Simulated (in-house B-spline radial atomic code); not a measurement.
# Yb³⁺: ionisation energy by several methods

Wanted: one ionisation energy, Yb³⁺ to configuration [Xe] 4f12, up the ladder of functionals.

Program: in-house B-spline radial atomic code version 1. Level of theory: non-relativistic, several functionals, spin-polarised, exact exchange averaged over the configuration; spherical all-electron atom at the radial basis limit. These are calculated values, not measurements, unless marked.

## (1) What is computed

- element: ytterbium (Z = 70)
- charge: +3
- electrons: 67
- configuration: [Xe] 4f13
- nucleus: point

The outer shells:

[Xe] 4f13
```
[Xe] core
4f [↑↓][↑↓][↑↓][↑↓][↑↓][↑↓][↑ ]
```

Where spins are not typed, each open shell is filled with up spins first.

## (2) M06-2X, a global hybrid

The run's settings:

```ini
Z = 70
electrons = 67.0
configuration = [Xe] 4f13
hamiltonian = nr
method = m062x
spin_polarised = True
exact_exchange = averaged over the configuration
```

Run with:

```
python run_scf.py task.json out
```

The settings of every run stand in task.json; they run in order.

From the run's result record (rounded, not every field):

```text
{
  "status": "converged",
  "scf [iteration, energy, orbital gradient]": [
    [1, -13394.9582829, 0.279],
    [2, -13394.977331, 0.0163],
    [3, -13394.9829913, 0.00573],
    [4, -13394.9835492, 0.00187],
    [5, -13394.9834623, 0.00253],
    [6, -13394.9836168, 0.000229],
    [7, -13394.9836175, 5.56e-05],
    [8, -13394.9836176, 6.97e-06],
    [9, -13394.9836176, 6.29e-07]
  ],
  "energy [hartree]": {"total": -13394.9836176, "kinetic": 13391.1609844, "nuclear": -31819.7892024, "coulomb": 5313.52075564, "exact_exchange": -148.197495284, "xc": -131.678659935},
  "orbitals [hartree, bohr; first row names the columns]": [
    ["name", "occ", "eps", "<r>", "<r^2>", "<1/r>", "r_max", "density_at_nucleus", "spin_orbit_zeta"],
    ["1s up", 1.0, -2096.058, 0.021661, 0.00062702, 69.433, 0.01436, 107490.0, "-"],
    ["1s down", 1.0, -2096.0579, 0.021661, 0.00062702, 69.433, 0.01436, 107490.0, "-"],
    ["2s up", 1.0, -342.9858, 0.091776, 0.0098735, 16.228, 0.078435, 11724.0, "-"],
    ["2s down", 1.0, -342.98451, 0.091775, 0.0098733, 16.228, 0.078434, 11724.0, "-"],
    ["2p up", 3.0, -328.00873, 0.077672, 0.0073119, 16.268, 0.060882, "-", 21.521],
    ["2p down", 3.0, -328.00798, 0.077672, 0.0073117, 16.268, 0.060882, "-", 21.521],
    ["3s up", 1.0, -78.469461, 0.23465, 0.062721, 6.1916, 0.21661, 2539.5, "-"],
    ["3s down", 1.0, -78.442246, 0.2346, 0.062699, 6.1929, 0.2166, 2540.6, "-"],
    ["3p up", 3.0, -71.575689, 0.22436, 0.058192, 6.1478, 0.20428, "-", 4.512],
    ["3p down", 3.0, -71.547868, 0.22431, 0.058165, 6.1493, 0.20427, "-", 4.5142],
    ["3d up", 5.0, -58.641603, 0.19748, 0.045651, 6.0618, 0.16158, "-", 0.70005],
    ["3d down", 5.0, -58.614816, 0.1974, 0.045612, 6.0635, 0.16154, "-", 0.70053],
    ["4s up", 1.0, -16.360668, 0.52742, 0.31393, 2.6517, 0.49018, 603.22, "-"],
    ["4s down", 1.0, -16.317855, 0.52743, 0.31393, 2.6512, 0.49012, 602.8, "-"],
    ["4p up", 3.0, -13.549701, 0.53692, 0.32802, 2.561, 0.49225, "-", 1.0072],
    ["4p down", 3.0, -13.501776, 0.53694, 0.32801, 2.5603, 0.49219, "-", 1.0063],
    ["4d up", 5.0, -8.4172592, 0.5619, 0.36664, 2.3527, 0.49224, "-", 0.13134],
    ["4d down", 5.0, -8.3537567, 0.56202, 0.36675, 2.3515, 0.49218, "-", 0.13108],
    ["5s up", 1.0, -3.0556439, 1.2896, 1.8661, 1.0134, 1.158, 95.714, "-"],
    ["5s down", 1.0, -3.0353498, 1.2938, 1.8783, 1.0093, 1.1602, 94.652, "-"],
    ["5p up", 3.0, -2.2048386, 1.4299, 2.3101, 0.90631, 1.2559, "-", 0.13311],
    ["5p down", 3.0, -2.189144, 1.4358, 2.3289, 0.90158, 1.2589, "-", 0.1311],
    ["4f up", 7.0, -1.8204988, 0.69289, 0.6131, 1.8565, 0.47087, "-", 0.015726],
    ["4f down", 6.0, -1.7822414, 0.69612, 0.62028, 1.8513, 0.47119, "-", 0.015643]
  ],
  "sum_r [bohr^k]": {"-1": 454.5684, "1": 34.58591, "2": 32.93335},
  "density_at_nucleus [bohr^-3]": 244901.6,
  "spin_density_at_nucleus [bohr^-3]": 0.238347,
  "mass_velocity [hartree]": -2017.484,
  "darwin [hartree]": 1433.971,
  "radius_at_0.001 [bohr]": 3.092,
  "radius_enclosing_fraction [bohr]": {"0.5": 0.3938, "0.9": 1.182, "0.99": 2.14},
  "slater [hartree]": {
    "F0(5p up,5p up)": 0.6297,
    "F2(5p up,5p up)": 0.34066,
    "F0(5p up,5p down)": 0.62843,
    "F2(5p up,5p down)": 0.34003,
    "F0(5p up,4f up)": 0.76982,
    "F2(5p up,4f up)": 0.24206,
    "G2(5p up,4f up)": 0.11083,
    "G4(5p up,4f up)": 0.088061,
    "F0(5p up,4f down)": 0.76922,
    "F2(5p up,4f down)": 0.24257,
    "F0(5p down,5p down)": 0.62717,
    "F2(5p down,5p down)": 0.33942,
    "F0(5p down,4f up)": 0.76706,
    "F2(5p down,4f up)": 0.24035,
    "F0(5p down,4f down)": 0.76647,
    "F2(5p down,4f down)": 0.24087,
    "G2(5p down,4f down)": 0.11096,
    "G4(5p down,4f down)": 0.087931,
    "F0(4f up,4f up)": 1.3395,
    "F2(4f up,4f up)": 0.63718,
    "F4(4f up,4f up)": 0.39984,
    "F6(4f up,4f up)": 0.28767,
    "F0(4f up,4f down)": 1.3369,
    "F2(4f up,4f down)": 0.63548,
    "F4(4f up,4f down)": 0.39869,
    "F6(4f up,4f down)": 0.28682,
    "F0(4f down,4f down)": 1.3342,
    "F2(4f down,4f down)": 0.6338,
    "F4(4f down,4f down)": 0.39755,
    "F6(4f down,4f down)": 0.28597
  },
  "ionisation_energy [hartree]": 1.83207497
}
```

It took 0.71 s on 1 thread, shared host.

The run also solves the next ion with the same method; the record keeps the difference, ionisation_energy. radius_at_0.001 is where the density falls to 0.001 electrons per bohr³. Meta-GGA runs start from a PBE run whose iterations are not counted.

Radial density 4πr²n(r) and radial functions P(r) = rR(r):

```tsv
r (bohr)	4πr²n	5p down	4f down
0.00186	8.207	0.0021	0.0000
0.00282	16.50	0.0046	0.0000
0.00427	30.89	0.0100	0.0000
0.00647	52.21	0.0212	0.0000
0.00980	75.80	0.0432	0.0000
0.0149	89.24	0.0829	0.0002
0.0225	84.58	0.1424	0.0010
0.0341	84.36	0.2076	0.0045
0.0518	112.6	0.2187	0.0182
0.0785	118.1	0.0803	0.0649
0.119	97.89	-0.2005	0.1961
0.180	111.0	-0.3120	0.4768
0.273	66.41	0.0821	0.8886
0.414	62.75	0.4892	1.1920
0.628	47.49	0.0525	1.1169
0.952	17.46	-0.7624	0.7537
1.44	8.710	-0.9252	0.3694
2.19	1.643	-0.4561	0.1187
3.32	0.05792	-0.0909	0.0211
5.03	0.0001927	-0.0053	0.0014
```

On the record's full grid the radial density has clear maxima near r = 0.015, 0.064, 0.18, 0.51 bohr.

X-ray form factor of the spherical density:

```tsv
sinθ/λ (1/Å)	f (electrons)
0	67.000
0.1	64.690
0.2	58.941
0.3	52.077
0.4	45.707
0.6	35.723
0.8	28.388
1	23.036
1.4	16.985
1.8	13.851
2.5	9.569
4	4.972
6	3.145
```

## (3) B3LYP, a global hybrid

The settings differ from step 2 so:

```diff
@@ -4,3 +4,3 @@
 hamiltonian = nr
-method = m062x
+method = b3lyp
 spin_polarised = True
```

Results of the run:

```text
{
  "status": "converged",
  "iterations": 10,
  "energy [hartree]": {"total": -13394.1434652, "kinetic": 13390.3275699, "nuclear": -31814.9966338, "coulomb": 5309.67615119, "exact_exchange": -54.872707341, "xc": -224.277845161},
  "orbitals [hartree, bohr; first row names the columns]": [
    ["name", "occ", "eps", "<r>"],
    ["1s up", 1.0, -2090.7948, 0.021652],
    ["1s down", 1.0, -2090.7948, 0.021652],
    ["2s up", 1.0, -341.05456, 0.091717],
    ["2s down", 1.0, -341.05348, 0.091717],
    ["2p up", 3.0, -325.97343, 0.077672],
    ["2p down", 3.0, -325.97277, 0.077671],
    ["3s up", 1.0, -77.584955, 0.23424],
    ["3s down", 1.0, -77.559633, 0.2342],
    ["3p up", 3.0, -70.688309, 0.22419],
    ["3p down", 3.0, -70.664282, 0.22415],
    ["3d up", 5.0, -57.862115, 0.19747],
    ["3d down", 5.0, -57.8425, 0.19741],
    ["4s up", 1.0, -15.999087, 0.52607],
    ["4s down", 1.0, -15.956405, 0.52615],
    ["4p up", 3.0, -13.181956, 0.53604],
    ["4p down", 3.0, -13.137901, 0.53616],
    ["4d up", 5.0, -8.0938865, 0.56101],
    ["4d down", 5.0, -8.0451774, 0.56129],
    ["5s up", 1.0, -2.8806489, 1.29],
    ["5s down", 1.0, -2.8678601, 1.2927],
    ["5p up", 3.0, -2.0893962, 1.4382],
    ["5p down", 3.0, -2.0793135, 1.4421],
    ["4f up", 7.0, -1.6333578, 0.69778],
    ["4f down", 6.0, -1.5976834, 0.70175]
  ],
  "sum_r [bohr^k]": {"-1": 454.5, "1": 34.67975, "2": 33.23688},
  "ionisation_energy [hartree]": 1.86183799
}
```

It took 0.51 s on 1 thread, shared host.

## (4) TPSSh, a global hybrid

The settings differ from step 3 so:

```diff
@@ -4,3 +4,3 @@
 hamiltonian = nr
-method = b3lyp
+method = tpssh
 spin_polarised = True
```

Results of the run:

```text
{
  "status": "converged",
  "iterations": 9,
  "energy [hartree]": {"total": -13393.4558855, "kinetic": 13389.8098279, "nuclear": -31813.2375421, "coulomb": 5308.47272613, "exact_exchange": -27.4335144478, "xc": -251.067382987},
  "orbitals [hartree, bohr; first row names the columns]": [
    ["name", "occ", "eps", "<r>"],
    ["1s up", 1.0, -2090.1967, 0.021646],
    ["1s down", 1.0, -2090.1967, 0.021646],
    ["2s up", 1.0, -340.44244, 0.091697],
    ["2s down", 1.0, -340.44196, 0.091697],
    ["2p up", 3.0, -325.30655, 0.077671],
    ["2p down", 3.0, -325.30623, 0.077671],
    ["3s up", 1.0, -77.312706, 0.23412],
    ["3s down", 1.0, -77.291629, 0.23408],
    ["3p up", 3.0, -70.407529, 0.22414],
    ["3p down", 3.0, -70.387489, 0.2241],
    ["3d up", 5.0, -57.600877, 0.19749],
    ["3d down", 5.0, -57.584611, 0.19745],
    ["4s up", 1.0, -15.88829, 0.52598],
    ["4s down", 1.0, -15.849431, 0.52604],
    ["4p up", 3.0, -13.069959, 0.53605],
    ["4p down", 3.0, -13.03006, 0.53615],
    ["4d up", 5.0, -7.9941222, 0.56098],
    ["4d down", 5.0, -7.9513271, 0.56123],
    ["5s up", 1.0, -2.8455605, 1.2887],
    ["5s down", 1.0, -2.8327073, 1.2915],
    ["5p up", 3.0, -2.0665121, 1.4337],
    ["5p down", 3.0, -2.0564471, 1.4376],
    ["4f up", 7.0, -1.5723035, 0.69989],
    ["4f down", 6.0, -1.5369364, 0.70389]
  ],
  "sum_r [bohr^k]": {"-1": 454.4748, "1": 34.67668, "2": 33.18383},
  "ionisation_energy [hartree]": 1.86364853
}
```

It took 0.66 s on 1 thread, shared host.

## (5) PBE0, a global hybrid

The settings differ from step 4 so:

```diff
@@ -4,3 +4,3 @@
 hamiltonian = nr
-method = tpssh
+method = pbe0
 spin_polarised = True
```

Results of the run:

```text
{
  "status": "converged",
  "iterations": 10,
  "energy [hartree]": {"total": -13393.6221553, "kinetic": 13389.9705584, "nuclear": -31815.2766367, "coulomb": 5310.30314302, "exact_exchange": -68.5989273207, "xc": -210.020292781},
  "orbitals [hartree, bohr; first row names the columns]": [
    ["name", "occ", "eps", "<r>"],
    ["1s up", 1.0, -2091.696, 0.021651],
    ["1s down", 1.0, -2091.696, 0.021651],
    ["2s up", 1.0, -341.43142, 0.091712],
    ["2s down", 1.0, -341.43037, 0.091711],
    ["2p up", 3.0, -326.28149, 0.077678],
    ["2p down", 3.0, -326.28085, 0.077677],
    ["3s up", 1.0, -77.772446, 0.23417],
    ["3s down", 1.0, -77.74606, 0.23413],
    ["3p up", 3.0, -70.847218, 0.22415],
    ["3p down", 3.0, -70.822015, 0.22411],
    ["3d up", 5.0, -57.985967, 0.19747],
    ["3d down", 5.0, -57.965015, 0.19741],
    ["4s up", 1.0, -16.100213, 0.52593],
    ["4s down", 1.0, -16.055625, 0.526],
    ["4p up", 3.0, -13.267723, 0.53597],
    ["4p down", 3.0, -13.221274, 0.53607],
    ["4d up", 5.0, -8.1547826, 0.56104],
    ["4d down", 5.0, -8.1022027, 0.56131],
    ["5s up", 1.0, -2.9045892, 1.2906],
    ["5s down", 1.0, -2.891281, 1.2935],
    ["5p up", 3.0, -2.1037354, 1.4364],
    ["5p down", 3.0, -2.0932513, 1.4404],
    ["4f up", 7.0, -1.6603197, 0.69657],
    ["4f down", 6.0, -1.6230068, 0.70059]
  ],
  "sum_r [bohr^k]": {"-1": 454.504, "1": 34.65385, "2": 33.14506},
  "ionisation_energy [hartree]": 1.85579161
}
```

It took 0.63 s on 1 thread, shared host.

## (6) LC-ωPBE, a range-separated hybrid

The settings differ from step 5 so:

```diff
@@ -4,3 +4,3 @@
 hamiltonian = nr
-method = pbe0
+method = lc_wpbe
 spin_polarised = True
```

Results of the run:

```text
{
  "status": "converged",
  "iterations": 10,
  "energy [hartree]": {"total": -13393.2104974, "kinetic": 13389.4465287, "nuclear": -31813.0500984, "coulomb": 5308.49545448, "exact_exchange": -14.5583393247, "xc": -263.544042855},
  "orbitals [hartree, bohr; first row names the columns]": [
    ["name", "occ", "eps", "<r>"],
    ["1s up", 1.0, -2087.1983, 0.021651],
    ["1s down", 1.0, -2087.1983, 0.021651],
    ["2s up", 1.0, -339.67259, 0.091725],
    ["2s down", 1.0, -339.67191, 0.091725],
    ["2p up", 3.0, -324.71543, 0.077669],
    ["2p down", 3.0, -324.71506, 0.077668],
    ["3s up", 1.0, -77.055013, 0.23431],
    ["3s down", 1.0, -77.032883, 0.23428],
    ["3p up", 3.0, -70.23241, 0.22423],
    ["3p down", 3.0, -70.212463, 0.22419],
    ["3d up", 5.0, -57.531836, 0.19746],
    ["3d down", 5.0, -57.51776, 0.19742],
    ["4s up", 1.0, -15.867134, 0.52624],
    ["4s down", 1.0, -15.832334, 0.5263],
    ["4p up", 3.0, -13.09098, 0.53612],
    ["4p down", 3.0, -13.056261, 0.53622],
    ["4d up", 5.0, -8.0795665, 0.56106],
    ["4d down", 5.0, -8.0438518, 0.56125],
    ["5s up", 1.0, -3.0071628, 1.2925],
    ["5s down", 1.0, -2.9950485, 1.2953],
    ["5p up", 3.0, -2.2114421, 1.4333],
    ["5p down", 3.0, -2.2019287, 1.437],
    ["4f up", 7.0, -1.7240927, 0.70008],
    ["4f down", 6.0, -1.6920351, 0.70375]
  ],
  "sum_r [bohr^k]": {"-1": 454.4721, "1": 34.68374, "2": 33.21652},
  "ionisation_energy [hartree]": 1.87134741
}
```

Wall time 3.2 s (1 thread, shared host).

## (7) B97-1, a global hybrid

The settings differ from step 6 so:

```diff
@@ -4,3 +4,3 @@
 hamiltonian = nr
-method = lc_wpbe
+method = b97_1
 spin_polarised = True
```

Results of the run:

```text
{
  "status": "converged",
  "iterations": 10,
  "energy [hartree]": {"total": -13393.7709629, "kinetic": 13389.7860127, "nuclear": -31815.064562, "coulomb": 5310.28786271, "exact_exchange": -57.6176673937, "xc": -221.162608871},
  "orbitals [hartree, bohr; first row names the columns]": [
    ["name", "occ", "eps", "<r>"],
    ["1s up", 1.0, -2090.8329, 0.021652],
    ["1s down", 1.0, -2090.8329, 0.021652],
    ["2s up", 1.0, -341.12715, 0.091719],
    ["2s down", 1.0, -341.12589, 0.091718],
    ["2p up", 3.0, -326.00409, 0.077681],
    ["2p down", 3.0, -326.00332, 0.07768],
    ["3s up", 1.0, -77.626513, 0.23427],
    ["3s down", 1.0, -77.60048, 0.23423],
    ["3p up", 3.0, -70.71792, 0.22423],
    ["3p down", 3.0, -70.693309, 0.22418],
    ["3d up", 5.0, -57.891564, 0.19749],
    ["3d down", 5.0, -57.871499, 0.19744],
    ["4s up", 1.0, -16.003047, 0.52616],
    ["4s down", 1.0, -15.961463, 0.52622],
    ["4p up", 3.0, -13.184094, 0.53616],
    ["4p down", 3.0, -13.140842, 0.53625],
    ["4d up", 5.0, -8.0977211, 0.56107],
    ["4d down", 5.0, -8.0490309, 0.56131],
    ["5s up", 1.0, -2.8835439, 1.2895],
    ["5s down", 1.0, -2.8705611, 1.2924],
    ["5p up", 3.0, -2.0897811, 1.4355],
    ["5p down", 3.0, -2.0797204, 1.4395],
    ["4f up", 7.0, -1.6365153, 0.69726],
    ["4f down", 6.0, -1.6005523, 0.70119]
  ],
  "sum_r [bohr^k]": {"-1": 454.5009, "1": 34.65749, "2": 33.15337},
  "ionisation_energy [hartree]": 1.85869754
}
```

It took 0.5 s on 1 thread, shared host.

## (8) All methods side by side

| method | rung | total energy (hartree) | ΔSCF (eV) | −ε highest (eV) | ΔSCF less tabulated (eV) |
| --- | --- | --- | --- | --- | --- |
| M06-2X | global hybrid | -13394.9836 | 49.853 | 48.497 (4f down) | +6.243 |
| B3LYP | global hybrid | -13394.1435 | 50.663 | 43.475 (4f down) | +7.053 |
| TPSSh | global hybrid | -13393.4559 | 50.712 | 41.822 (4f down) | +7.102 |
| PBE0 | global hybrid | -13393.6222 | 50.499 | 44.164 (4f down) | +6.889 |
| B97-1 | global hybrid | -13393.7710 | 50.578 | 43.553 (4f down) | +6.968 |
| LC-ωPBE | range-separated hybrid | -13393.2105 | 50.922 | 46.043 (4f down) | +7.312 |

What this shows: The tabulated ionisation energy is 43.61 ± 0.04 eV (semi-empirical; NIST Atomic Spectra Database). M06-2X comes nearest (+6.243 eV) and LC-ωPBE is farthest (+7.312 eV, 17 %). All methods miss on the same side by much the same amount, which points to something that they share. These runs lack relativity altogether, which can outweigh the gaps between the methods, so the nearest may be so by luck. These runs leave out relativity, which matters at this nuclear charge. Open shells are averaged (over orientations, and over spins where the run is restricted), while tables refer to the lowest levels.

Cost against accuracy (CPU time on one thread of a shared host; * marks runs that also wrote radial tables):

| method | CPU time | miss (eV) |
| --- | --- | --- |
| B97-1 | 0.5 s | +6.968 |
| B3LYP | 0.51 s | +7.053 |
| PBE0 | 0.63 s | +6.889 |
| TPSSh | 0.66 s | +7.102 |
| M06-2X* | 0.71 s | +6.243 |
| LC-ωPBE | 3.2 s | +7.312 |
